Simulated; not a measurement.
# CH6S2Sn: atomisation energy from a Python script

How much energy holds CH6S2Sn together? A script is to give an atomisation energy; the system is CH6S2Sn.

Computed with an electronic-structure code, driven from Python. Level of theory: PBE/def2-SVP.

### Step 1. The structure

Bond lengths: C1–S2 1.801 Å, S2–S3 2.111 Å, S3–Sn4 2.343 Å, C1–H5 1.125 Å, C1–H6 1.187 Å, C1–H7 1.101 Å, Sn4–H8 1.777 Å, Sn4–H9 1.740 Å, Sn4–H10 1.715 Å. Angles: C1–S2–S3 91.4°, S2–C1–H5 111.6°, S2–C1–H6 107.5°, S2–C1–H7 113.3°, H5–C1–H6 104.9°, H5–C1–H7 112.3°, H6–C1–H7 106.7°, S2–S3–Sn4 94.6°, S3–Sn4–H8 108.1°, S3–Sn4–H9 109.8°, S3–Sn4–H10 112.6°, H8–Sn4–H9 105.9°, H8–Sn4–H10 107.8°, H9–Sn4–H10 112.2°.

The script holds or builds the structure itself.

### Step 2. Script

ch6s2sn_tae.py reads:

```python
'''Energy to split CH6S2Sn into its atoms.'''

from collections import Counter

import dft as az


def energy_of(molecule, charge=0, unpaired=0):
    calc = (
        molecule.calculation()
        .basis(gaussian='def2-SVP')
        .functional('PBE')
    )
    if charge:
        calc = calc.charge(charge)
    if unpaired:
        calc = calc.spin('collinear', total=unpaired)
    report = calc.run().report
    if report['published_state_doubts']:
        print('  doubts:', report['published_state_doubts'])
    return report['free_energy_ev']


def main() -> None:
    geometry = (
        az.Crystal.molecule()
        .atom('C', (0.3038, 1.8522, 0.2985))
        .atom('S', (-0.3616, 0.7135, 1.5246))
        .atom('S', (1.1114, -0.7263, 1.0631))
        .atom('Sn', (-0.2253, -1.8758, -0.4797))
        .atom('H', (0.2094, 1.4399, -0.744))
        .atom('H', (-0.3793, 2.8225, 0.3055))
        .atom('H', (1.329, 2.1843, 0.5248))
        .atom('H', (-1.708, -2.3921, 0.3523))
        .atom('H', (-0.7381, -0.7916, -1.7403))
        .atom('H', (0.5418, -3.2779, -1.1018))
    )

    # unpaired electrons of the ground-state atoms
    unpaired = {'C': 2, 'S': 2, 'Sn': 2, 'H': 1}
    counts = Counter(site.symbol for site in geometry.cartesian_sites)
    atom_energy = {s: energy_of(az.Crystal.molecule().atom(s, (0, 0, 0)), 0, unpaired[s]) for s in counts}
    whole = energy_of(geometry, 0, 0)
    for s, e in atom_energy.items():
        print(f'{s:2s} x{counts[s]}  {e:14.5f} eV')
    print(f'CH6S2Sn: {whole:.5f} eV')
    split = sum(counts[s] * e for s, e in atom_energy.items()) - whole
    print(f'atomisation energy (no zero-point term): {96.485332 * split:.1f} kJ/mol, {split / sum(counts.values()):.3f} eV an atom')


if __name__ == '__main__':
    main()
```

### Step 3. The input behind the calls

The engine receives this input (first run):

```yaml
crystal:
  periodic: [false, false, false]
  atoms:
    - { symbol: C, position_ang: [0.0, 0.0, 0.0] }
basis:
  gaussian:
    orbitals: def2-SVP
hamiltonian:
  xc: pbe
magnetization:
  spin_polarized: true
  initial_magnetization: 2.0
```

### Step 4. Running it

On the command line:

```bash
python ch6s2sn_tae.py
```

The log of the run:

```text
C  x1     -1027.26350 eV
S  x2    -10824.70649 eV
Sn x1     -5829.87635 eV
H  x6       -13.56840 eV
CH6S2Sn: -28617.80090 eV
atomisation energy (no zero-point term): 2878.9 kJ/mol, 2.984 eV an atom
```

It took 5.4 s on 1 thread of Arm Neoverse V1, shared host; peak memory 0.2 GiB.

### Step 5. What changed from run to run

The engine's inputs for some of the other runs:

Run 3, against run 1:

```diff
@@ -4 +4 @@
-    - { symbol: C, position_ang: [0.0, 0.0, 0.0] }
+    - { symbol: Sn, position_ang: [0.0, 0.0, 0.0] }
```

Run 4, against run 1:

```diff
@@ -4 +4 @@
-    - { symbol: C, position_ang: [0.0, 0.0, 0.0] }
+    - { symbol: H, position_ang: [0.0, 0.0, 0.0] }
@@ -12 +12 @@
-  initial_magnetization: 2.0
+  initial_magnetization: 1.0
```

Run 5, against run 1:

```diff
@@ -4 +4,10 @@
-    - { symbol: C, position_ang: [0.0, 0.0, 0.0] }
+    - { symbol: C, position_ang: [0.3038, 1.8522, 0.2985] }
+    - { symbol: S, position_ang: [-0.3616, 0.7135, 1.5246] }
+    - { symbol: S, position_ang: [1.1114, -0.7263, 1.0631] }
+    - { symbol: Sn, position_ang: [-0.2253, -1.8758, -0.4797] }
+    - { symbol: H, position_ang: [0.2094, 1.4399, -0.744] }
+    - { symbol: H, position_ang: [-0.3793, 2.8225, 0.3055] }
+    - { symbol: H, position_ang: [1.329, 2.1843, 0.5248] }
+    - { symbol: H, position_ang: [-1.708, -2.3921, 0.3523] }
+    - { symbol: H, position_ang: [-0.7381, -0.7916, -1.7403] }
+    - { symbol: H, position_ang: [0.5418, -3.2779, -1.1018] }
@@ -10,3 +18,0 @@
-magnetization:
-  spin_polarized: true
-  initial_magnetization: 2.0
```

### Step 6. What each run gave

One row for each of the 5 runs:

| run | system | unpaired or total moment | energy (eV) | <S²> | SCF cycles | CPU time (s) |
| --- | --- | --- | --- | --- | --- | --- |
| 1 | C | 2 | -1027.2635 | 2.00 | 29 | 0.21 |
| 2 | S | 2 | -10824.7065 | 2.00 | 27 | 0.32 |
| 3 | Sn | 2 | -5829.8764 | 2.00 | 30 | 0.77 |
| 4 | H | 1 | -13.5684 | 0.75 | 6 | 0.04 |
| 5 | CH6S2Sn | not set | -28617.8009 | 0.00 | 18 | 3.5 |

Totals carry meaning only in balanced differences at one level of theory.

### Step 7. Results

```
                         quantity          value
atomisation energy, no zero point  2878.9 kJ/mol
                    runs compared              5
```

What this shows: Zero-point motion and spin-orbit terms of the atoms are left out, and both would lower it. 2878.9 kJ/mol from the electronic energies, without the zero-point term. Notes:
- The geometry is a force-field or estimated start, not a minimum of this method, and the basis set is short of its limit. All parts are taken at fixed geometry, without zero-point energy.
- def2 sets replace the cores of elements past krypton by effective core potentials.
- The spin-orbit lowering of heavy atoms is left out.
